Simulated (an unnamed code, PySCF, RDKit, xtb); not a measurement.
# C4H7Li: from the formula to a structure, part 3 of 3

Only the formula C4H7Li is given. Aim: find the structure of lowest free energy at 298.15 K, then its properties.

xtb, the unnamed code and PySCF; isolated molecules. Earlier steps stand in the parts before.

**16. NMR shieldings (GIAO PBE0/pcSseg-1)**

An in-house driver calls PySCF's response routines at GIAO PBE0/pcSseg-1; it has no typed input.

Output:

```text
coarse grid: 9760 points
cycle   1  E = -163.7966950075  dE =  3.740e-01  |g| = 5.245e-01  |ddm| = 2.887e+00
cycle   2  E = -163.7615964925  dE =  3.510e-02  |g| = 6.359e-01  |ddm| = 1.176e+00
cycle   3  E = -163.8780830263  dE = -1.165e-01  |g| = 3.944e-02  |ddm| = 6.757e-01
cycle   4  E = -163.8783282340  dE = -2.452e-04  |g| = 2.525e-02  |ddm| = 5.305e-02
cycle   5  E = -163.8784761504  dE = -1.479e-04  |g| = 4.563e-03  |ddm| = 2.070e-02
cycle   6  E = -163.8784809987  dE = -4.848e-06  |g| = 1.182e-03  |ddm| = 4.996e-03
final grid: 93288 points
cycle   7  E = -163.8949310134  dE = -7.963e-05  |g| = 1.033e-02  |ddm| = 4.416e-02
cycle   8  E = -163.8949194207  dE =  1.159e-05  |g| = 1.220e-02  |ddm| = 2.192e-02
cycle   9  E = -163.8949601014  dE = -4.068e-05  |g| = 7.842e-04  |ddm| = 1.209e-02
cycle  10  E = -163.8949602285  dE = -1.271e-07  |g| = 3.294e-04  |ddm| = 1.006e-03
cycle  11  E = -163.8949602535  dE = -2.500e-08  |g| = 9.029e-05  |ddm| = 3.166e-04
cycle  12  E = -163.8949602554  dE = -1.902e-09  |g| = 2.992e-05  |ddm| = 1.053e-04
cycle  13  E = -163.8949602556  dE = -2.221e-10  |g| = 7.961e-06  |ddm| = 3.481e-05
converged SCF energy = -163.8949602556

GIAO shielding tensors (ppm)
atom      isotropic    diamagn.    paramagn.     s11        s22        s33       span
  0 C      125.835     251.633    -125.798     61.017    138.918    177.571    116.553
  1 C       12.239     256.343    -244.104   -115.298    -13.249    165.264    280.561
  2 C      125.837     250.446    -124.609     61.018    138.918    177.576    116.558
  3 C      157.293     246.124     -88.831    135.043    151.308    185.527     50.484
  4 Li      83.919     102.090     -18.171     77.361     81.932     92.462     15.101
  5 H       28.296      31.374      -3.078     26.008     26.629     32.251      6.243
  6 H       28.566      31.700      -3.134     25.469     26.762     33.466      7.997
  7 H       28.296      30.070      -1.774     26.008     26.628     32.251      6.244
  8 H       28.565      30.077      -1.512     25.469     26.762     33.465      7.997
  9 H       28.757      28.427       0.330     25.958     26.303     34.010      8.052
 10 H       29.441      29.219       0.223     25.832     28.599     33.892      8.060
 11 H       29.441      30.095      -0.654     25.832     28.599     33.892      8.060
```

Isotropic shieldings (absolute, not shifts):

```csv
atoms,shielding (ppm)
C1,125.8
C2,12.2
C3,125.8
C4,157.3
Li5,83.9
H6,28.30
H7,28.57
H8,28.30
H9,28.57
H10,28.76
H11,29.44
H12,29.44
```

**17. The cation at the same geometry (PBE0/def2-TZVPD)**

Input file input.yaml:

```yaml
crystal:
  periodic: [false, false, false]
  atoms:
    - symbol: C
      position_ang: [-0.535051, -0.095734, 0.460253]
    - symbol: C
      position_ang: [0.850327, -0.347133, 0.454000]
    - symbol: C
      position_ang: [1.619257, -0.454474, 1.628595]
    - symbol: C
      position_ang: [1.580142, -0.289452, -0.873885]
    - symbol: Li
      position_ang: [0.440442, 1.228676, 1.693518]
    - symbol: H
      position_ang: [-1.128855, -0.426370, 1.326754]
    - symbol: H
      position_ang: [-1.085907, -0.019040, -0.479773]
    - symbol: H
      position_ang: [1.129631, -0.802561, 2.551553]
    - symbol: H
      position_ang: [2.692598, -0.647915, 1.569387]
    - symbol: H
      position_ang: [1.641339, -1.305636, -1.298382]
    - symbol: H
      position_ang: [2.610354, 0.082295, -0.761786]
    - symbol: H
      position_ang: [1.053089, 0.341310, -1.606330]
basis:
  gaussian: {orbitals: def2-TZVPD}
total_charge: 1
magnetization: {spin_polarized: true, initial_magnetization: 1}
hamiltonian: {xc: pbe0}
```

Started as:

```sh
$ dft run input.yaml --threads 2 --pin off --max-ram 4350MiB --events-out events.jsonl --progress --plain --runs-dir runs
```

Output, cut to the lines that bear on the results:

```text
Warning: RAYON_NUM_THREADS=2 ignored (pool sized by the plan → 2); use --threads N
Functional definition: PBE0
  name "PBE0"
[...]
1218 factors; their error is unknown
[...]
mean field -4455.33012253 eV, -163.7303620716 hartree, gradient 2.2e-5 eV, S^2 0.791880; 0 other end points of the search recorded, 0 dependent functions left out
reference -4455.33015887 eV, -163.7303634072 hartree; 17, 16 occupied and 211, 212 virtual orbitals, 1218 factors
Total energy: -4455.33015887 eV, -163.7303634072 hartree
```

Run time: 9 s. Hardware: 2 threads of Arm Neoverse V2, shared host; peak memory 0.64 GiB.

Difference from the parent: 6.70 eV.

**18. The anion at the same geometry (PBE0/def2-TZVPD)**

Input file input.yaml:

```yaml
crystal:
  periodic: [false, false, false]
  atoms:
    - {symbol: C, position_ang: [-0.535051, -0.095734, 0.460253]}
    - {symbol: C, position_ang: [0.850327, -0.347133, 0.454000]}
    - {symbol: C, position_ang: [1.619257, -0.454474, 1.628595]}
    - {symbol: C, position_ang: [1.580142, -0.289452, -0.873885]}
    - {symbol: Li, position_ang: [0.440442, 1.228676, 1.693518]}
    - {symbol: H, position_ang: [-1.128855, -0.426370, 1.326754]}
    - {symbol: H, position_ang: [-1.085907, -0.019040, -0.479773]}
    - {symbol: H, position_ang: [1.129631, -0.802561, 2.551553]}
    - {symbol: H, position_ang: [2.692598, -0.647915, 1.569387]}
    - {symbol: H, position_ang: [1.641339, -1.305636, -1.298382]}
    - {symbol: H, position_ang: [2.610354, 0.082295, -0.761786]}
    - {symbol: H, position_ang: [1.053089, 0.341310, -1.606330]}
basis:
  gaussian:
    orbitals: def2-TZVPD
total_charge: -1
magnetization:
  spin_polarized: true
  initial_magnetization: 1
hamiltonian:
  xc: {name: PBE0}
scf:
  lower_state_search: off
```

Started as:

```sh
$ dft run input.yaml --threads 2 --pin off --max-ram 4350MiB --events-out events.jsonl --progress --plain --runs-dir runs
```

Output, cut to the lines that bear on the results:

```text
Warning: RAYON_NUM_THREADS=2 ignored (pool sized by the plan → 2); use --threads N
Functional definition: PBE0
  name "PBE0"
[...]
1218 factors; their error is unknown
[...]
mean field -4462.07839720 eV, -163.9783565917 hartree, gradient 2.4e-6 eV, S^2 0.750881; 0 other end points of the search recorded, 0 dependent functions left out
reference -4462.07847501 eV, -163.9783594512 hartree; 18, 17 occupied and 210, 211 virtual orbitals, 1218 factors
Total energy: -4462.07847501 eV, -163.9783594512 hartree
Checks for a lower state left out: stability, starts, cluster_reference, orbital_swaps, neighbouring_geometries, increment
```

It took 7.2 s on 2 threads of Arm Neoverse V2, shared host; peak memory 0.61 GiB.

Parent less the species with the added electron: 0.04 eV.

**19. The triplet at the same geometry (PBE0/def2-TZVPD)**

input.yaml, as its differences from that of step 18:

```diff
@@ -18,9 +18,6 @@
     orbitals: def2-TZVPD
-total_charge: -1
+hamiltonian:
+  xc: {name: PBE0}
 magnetization:
   spin_polarized: true
-  initial_magnetization: 1
-hamiltonian:
-  xc: {name: PBE0}
-scf:
-  lower_state_search: off
+  initial_magnetization: 2
```

Started as:

```sh
$ dft run input.yaml --threads 2 --pin off --max-ram 4350MiB --events-out events.jsonl --progress --plain --runs-dir runs
```

Output, cut to the lines that bear on the results:

```text
Warning: RAYON_NUM_THREADS=2 ignored (pool sized by the plan → 2); use --threads N
Functional definition: PBE0
  name "PBE0"
[...]
1218 factors; their error is unknown
[...]
mean field -4459.58492951 eV, -163.8867233444 hartree, gradient 5.5e-5 eV, S^2 2.017269; 2 other end points of the search recorded, 0 dependent functions left out
reference -4459.58498119 eV, -163.8867252436 hartree; 18, 16 occupied and 210, 212 virtual orbitals, 1218 factors
Total energy: -4459.58498119 eV, -163.8867252436 hartree
```

Run time: 12 s. Hardware: 2 threads of Arm Neoverse V2, shared host; peak memory 0.66 GiB.

It lies 2.45 eV above the singlet.

**20. Outcome**

What follows sums up all 3 parts.

| quantity | value |
| --- | --- |
| lowest structure found | [CH3][C]12[CH2][Li]1[CH2]2 ‡, singlet, Cs |
| next finalist | [H]1[CH2][CH]2[CH]3[CH2][Li]123 ‡, singlet, 2.1 kcal/mol higher in G |
| share at equilibrium, among the finalists | 97.1 % |
| funnel | 86 starts, 52 minima at GFN2-xTB, 18 screening runs, 6 relaxed, 3 ranked |
| harmonic wavenumbers, lowest and highest (B3LYP-D3(BJ)/def2-SVP) | 131 and 3208 cm⁻¹ |
| rotational constants, same geometry | 0.2582, 0.203, 0.1399 cm⁻¹ |
| dipole moment (PBE0/def2-TZVPD) | 3.39 D |
| HOMO energy (PBE0/def2-TZVPD) | -4.82 eV |
| LUMO energy (PBE0/def2-TZVPD) | -0.87 eV |
| HOMO–LUMO gap (PBE0/def2-TZVPD) | 3.95 eV |
| lowest excitation (TD-PBE0/def2-SVPD) | 2.81 eV (f = 0.040) |
| strongest of the states computed, same level | 5.17 eV (f = 0.121) |
| lowest triplet excitation, same level, Tamm-Dancoff | 2.54 eV |
| vertical ionisation energy | 6.70 eV |
| vertical electron affinity | 0.04 eV |
| vertical triplet less singlet | +2.45 eV |

What this shows: The search ends on `[CH3][C]12[CH2][Li]1[CH2]2` ‡. The margin, 2.1 kcal/mol, is modest. B3LYP-D3(BJ)/def2-SVP, HF/def2-SVP and MP2/def2-SVP already put its bonding pattern lowest among the structures in one piece. 13 minima inside the window were never screened. Lowest found is not proven lowest: the search is finite, and each finalist counts with one conformer. Patterns outside the rules of the enumeration were met only by chance. Bonds to the alkali or alkaline-earth atom are largely ionic, and its place along soft bends is ill-defined.

‡ marks the bonded skeleton alone, with all bonds drawn single: no Lewis structure was assigned that passes a check against the bond lengths.
